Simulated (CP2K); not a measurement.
# PM3 run of CH2F3Ga (SMILES [H][Ga]([H])[C](F)(F)F)

What is the energy change on altering one bond length of CH2F3Ga at PM3? 

The calculation is run with CP2K 2026.2.

1 further run of the same task is left out (it didn't finish).

## (1) The molecule

The species is CH2F3Ga (7 atoms), meant as a singlet with charge 0. SMILES: `[H][Ga]([H])[C](F)(F)F`. The shape comes from GFN2-xTB, which is rough for such elements, and wasn't checked as a minimum.

Bond lengths: Ga1–C4 2.032 Å, C4–F5 1.417 Å, C4–F6 1.322 Å, C4–F7 1.392 Å, Ga1–H2 1.556 Å, Ga1–H3 1.556 Å. Angles: Ga1–C4–F5 85.4°, Ga1–C4–F6 156.2°, Ga1–C4–F7 91.0°, F5–C4–F6 105.9°, F5–C4–F7 101.4°, F6–C4–F7 106.7°, H2–Ga1–C4 116.3°, H3–Ga1–C4 113.6°, H2–Ga1–H3 129.3°.

## (2) Energy and forces at PM3

run.inp

```
&GLOBAL
   PROJECT run
   RUN_TYPE ENERGY_FORCE
   PRINT_LEVEL MEDIUM
&END GLOBAL

&FORCE_EVAL
   METHOD QS
   &DFT
      CHARGE 0
      MULTIPLICITY 1
      &QS
         METHOD PM3
         EPS_DEFAULT 1.0E-10
         &SE
            &COULOMB
               CUTOFF [angstrom] 50
               RC_RANGE [angstrom] 0
            &END COULOMB
            &EXCHANGE
               CUTOFF [angstrom] 50
               RC_RANGE [angstrom] 0
            &END EXCHANGE
         &END SE
      &END QS
      &POISSON
         PERIODIC NONE
         POISSON_SOLVER ANALYTIC
      &END POISSON
      &SCF
         SCF_GUESS ATOMIC
         EPS_SCF 1.0E-07
         MAX_SCF 80
         ADDED_MOS 2
         &DIAGONALIZATION
            ALGORITHM STANDARD
         &END DIAGONALIZATION
         &MIXING
            METHOD DIRECT_P_MIXING
            ALPHA 0.4
         &END MIXING
      &END SCF
      &PRINT
         &MOMENTS
            PERIODIC F
            REFERENCE COM
            MAX_MOMENT 1
         &END MOMENTS
         &MO ON
            ENERGIES T
            OCCUPATION_NUMBERS T
            NDIGITS 6
            &EACH
               QS_SCF 0
            &END EACH
            ADD_LAST NUMERIC
         &END MO
         &HIRSHFELD OFF
         &END HIRSHFELD
      &END PRINT
   &END DFT
   &SUBSYS
      &CELL
         ABC [angstrom] 15.6 16 13.7
         PERIODIC NONE
      &END CELL
      &COORD
         SCALED T
         Ga   0.51789263   0.54767312   0.51489343
         H    0.61649135   0.53939062   0.52898321
         H    0.45858814   0.62406438   0.53459270
         C    0.45290224   0.43982062   0.48929562
         F    0.50573109   0.40503688   0.56301241
         F    0.42491506   0.37593562   0.43698759
         F    0.38350865   0.46830688   0.54382044
      &END COORD
   &END SUBSYS
   &PRINT
      &FORCES ON
      &END FORCES
   &END PRINT
&END FORCE_EVAL
```

Command:

```console
OMP_NUM_THREADS=1 cp2k.psmp run.inp > run.out
```

The program printed:

```text
CP2K| version string:                                       CP2K version 2026.2
[...]
 GLOBAL| Method name                                                        CP2K
[...]
 GLOBAL| Run type                                                   ENERGY_FORCE
[...]
                             - Atoms:                                          7
[...]
                             - Spherical basis functions:                     22
[...]
 Number of electrons:                                                         30
[...]
     1 P_Mix/Diag. 0.40E+00    0.0     0.70876055       -52.2899835604 -5.23E+01
[...]
    25 DIIS/Diag.  0.49E-07    0.0     0.00000009       -56.2109776626 -6.39E-14
  *** SCF run converged in    25 steps ***
  Core-core repulsion energy [eV]:                           2090.00003172888728
  Core Hamiltonian energy [eV]:                             -2607.69531069959339
  Two-electron integral energy [eV]:                        -2023.76642231985898
  Electronic energy [eV]:                                   -3619.57852185952288
  Total energy [eV]:                                        -1529.57849013063606
  Atomic reference energy [eV]:                              1524.47875073158593
  Heat of formation [kcal/mol]:                              -117.60279365965920
[...]
 SE_DIPOLE| Moment [Debye]         -1.54368741      -2.67795441       0.14018673
 SE_DIPOLE| Derivative [a.u.]       0.00000000       0.00000000       0.00000000
 ENERGY| Total FORCE_EVAL ( QS ) energy [hartree]            -56.210977662648354
 FORCES| Atomic forces [hartree/bohr]
 FORCES|   Atom     x               y               z               |f|
 FORCES|      1 -1.51506223E-02 -1.83515769E-02 -1.16756537E-02   2.65074069E-02
 FORCES|      2  1.83307039E-02 -3.22285380E-03  1.20362177E-03   1.86507425E-02
 FORCES|      3 -1.18786328E-02  1.37753744E-02  3.05227999E-03   1.84439494E-02
 FORCES|      4  7.57071141E-03  7.41137628E-03  5.88679086E-02   5.98136676E-02
 FORCES|      5 -3.52763438E-02  1.36098516E-02 -3.17720260E-02   4.93873478E-02
 FORCES|      6  1.73653025E-03  2.75369118E-03 -4.84811377E-04   3.29141223E-03
 FORCES|      7  3.46676534E-02 -1.59758627E-02 -1.91913193E-02   4.27244792E-02
 FORCES| Sum    -1.41553436E-15  8.32667268E-16  4.64905892E-16
 FORCES| Total atomic force                                       1.70681276E-15
[...]
```

Run time: 1.3 s. Hardware: 1 thread of Intel Xeon Platinum 8259CL at 2.50GHz (Skylake/Cascade Lake), shared host; peak memory 0.19 GiB.

## (3) The distorted shape, same level

mol.inp

```
&GLOBAL
   PROJECT mol
   RUN_TYPE ENERGY_FORCE
   PRINT_LEVEL MEDIUM
&END GLOBAL

&FORCE_EVAL
   METHOD Quickstep
   &DFT
      CHARGE 0
      MULTIPLICITY 1
      # Quickstep
      &QS
         METHOD PM3
         EPS_DEFAULT 1.0E-10
         &SE
            &COULOMB
               CUTOFF [angstrom] 50
               RC_RANGE [angstrom] 0
            &END COULOMB
            &EXCHANGE
               CUTOFF [angstrom] 50
               RC_RANGE [angstrom] 0
            &END EXCHANGE
         &END SE
      &END QS
      &POISSON
         PERIODIC NONE
         POISSON_SOLVER ANALYTIC
      &END POISSON
      &SCF
         SCF_GUESS ATOMIC
         EPS_SCF 1.0E-07
         MAX_SCF 80
         ADDED_MOS 2
         &DIAGONALIZATION
            ALGORITHM STANDARD
         &END DIAGONALIZATION
         &MIXING
            METHOD DIRECT_P_MIXING
            ALPHA 0.4
         &END MIXING
      &END SCF
      &PRINT
         &MOMENTS
            PERIODIC F
            REFERENCE COM
            MAX_MOMENT 1
         &END MOMENTS
         &MO ON
            ENERGIES T
            OCCUPATION_NUMBERS T
            NDIGITS 6
            &EACH
               QS_SCF 0
            &END EACH
            ADD_LAST NUMERIC
         &END MO
         &HIRSHFELD OFF
         &END HIRSHFELD
      &END PRINT
   &END DFT
   &SUBSYS
      &CELL
         ABC [angstrom] 15.6 16.6 14.2
         PERIODIC NONE
      &END CELL
      &COORD
         SCALED T
         Ga   0.51789263   0.56442322   0.52950923
         H    0.61649135   0.55644009   0.54310289
         H    0.45858814   0.63805334   0.54851486
         C    0.45290224   0.46046901   0.50481275
         F    0.50573109   0.42694250   0.57593387
         F    0.40812237   0.36194666   0.42406613
         F    0.38350865   0.48792563   0.55741768
      &END COORD
   &END SUBSYS
   # extra output
   &PRINT
      &FORCES ON
      &END FORCES
   &END PRINT
&END FORCE_EVAL
```

Command:

```console
OMP_NUM_THREADS=1 cp2k.psmp -i mol.inp -o mol.out
```

The program printed:

```text
CP2K| version string:                                       CP2K version 2026.2
[...]
 GLOBAL| Method name                                                        CP2K
[...]
 GLOBAL| Run type                                                   ENERGY_FORCE
[...]
                             - Atoms:                                          7
[...]
                             - Spherical basis functions:                     22
[...]
 Number of electrons:                                                         30
[...]
     1 P_Mix/Diag. 0.40E+00    0.0     0.76591396       -52.6001921245 -5.26E+01
[...]
    28 DIIS/Diag.  0.98E-07    0.0     0.00000010       -56.0341507777 -2.34E-13
  *** SCF run converged in    28 steps ***
  Core-core repulsion energy [eV]:                           1905.96500737785641
  Core Hamiltonian energy [eV]:                             -2613.37008619324797
  Two-electron integral energy [eV]:                        -1634.72341414574475
  Electronic energy [eV]:                                   -3430.73179326612035
  Total energy [eV]:                                        -1524.76678588826417
  Atomic reference energy [eV]:                              1524.47875073158593
  Heat of formation [kcal/mol]:                                -6.64224903410919
[...]
 SE_DIPOLE| Moment [Debye]         -2.89109202      -5.72167452      -2.11072037
 SE_DIPOLE| Derivative [a.u.]       0.00000000       0.00000000       0.00000000
 ENERGY| Total FORCE_EVAL ( QS ) energy [hartree]            -56.034150777704369
 FORCES| Atomic forces [hartree/bohr]
 FORCES|   Atom     x               y               z               |f|
 FORCES|      1 -8.16434479E-03 -7.63007129E-03 -1.10450929E-02   1.57120524E-02
 FORCES|      2  1.81581006E-02 -4.64327194E-03  6.32532460E-04   1.87530448E-02
 FORCES|      3 -1.31651711E-02  1.28262105E-02  2.46015084E-03   1.85441567E-02
 FORCES|      4 -2.88045362E-02 -6.03107814E-02  4.48300200E-02   8.04787074E-02
 FORCES|      5 -5.68793488E-02  1.60216469E-02 -5.78157767E-02   8.26717456E-02
 FORCES|      6  3.34489353E-02  8.02753907E-02  6.27943400E-02   1.07266485E-01
 FORCES|      7  5.54063651E-02 -3.65391236E-02 -4.18561737E-02   7.84659933E-02
 FORCES| Sum    -5.55111512E-16  4.44089210E-16  8.32667268E-16
 FORCES| Total atomic force                                       1.09485104E-15
[...]
```

Wall time 1.2 s (1 thread of Intel Xeon Platinum 8259CL at 2.50GHz (Skylake/Cascade Lake), shared host); peak memory 0.19 GiB.

## (4) What came out

At PM3:

| quantity | value |
| --- | --- |
| first shape: total energy | -56.21098 Eh |
| first shape: dipole moment | 3.09 D |
| first shape: HOMO energy | -11.14 eV |
| first shape: LUMO energy | -3.18 eV |
| first shape: HOMO–LUMO gap | 7.96 eV |
| first shape: heat of formation at this unrelaxed shape | -117.6 kcal/mol |
| first shape: largest force on an atom | 3.076 eV/Å |
| distorted shape: total energy | -56.03415 Eh |
| distorted shape: dipole moment | 6.75 D |
| distorted shape: HOMO energy | -10.96 eV |
| distorted shape: LUMO energy | -3.80 eV |
| distorted shape: HOMO–LUMO gap | 7.16 eV |
| distorted shape: heat of formation at this unrelaxed shape | -6.6 kcal/mol |
| distorted shape: largest force on an atom | 5.516 eV/Å |
| energy change with the C4–F6 bond stretched from 1.322 to 2.116 Å | 4.812 eV |

With the C4–F6 bond stretched from 1.322 to 2.116 Å the energy rises by 4.81 eV (464 kJ/mol). The first shape isn't relaxed at this level, so the change isn't measured from a minimum. The largest force (first shape) is 3.08 eV/Å: the shape isn't a stationary point for this species at this level.
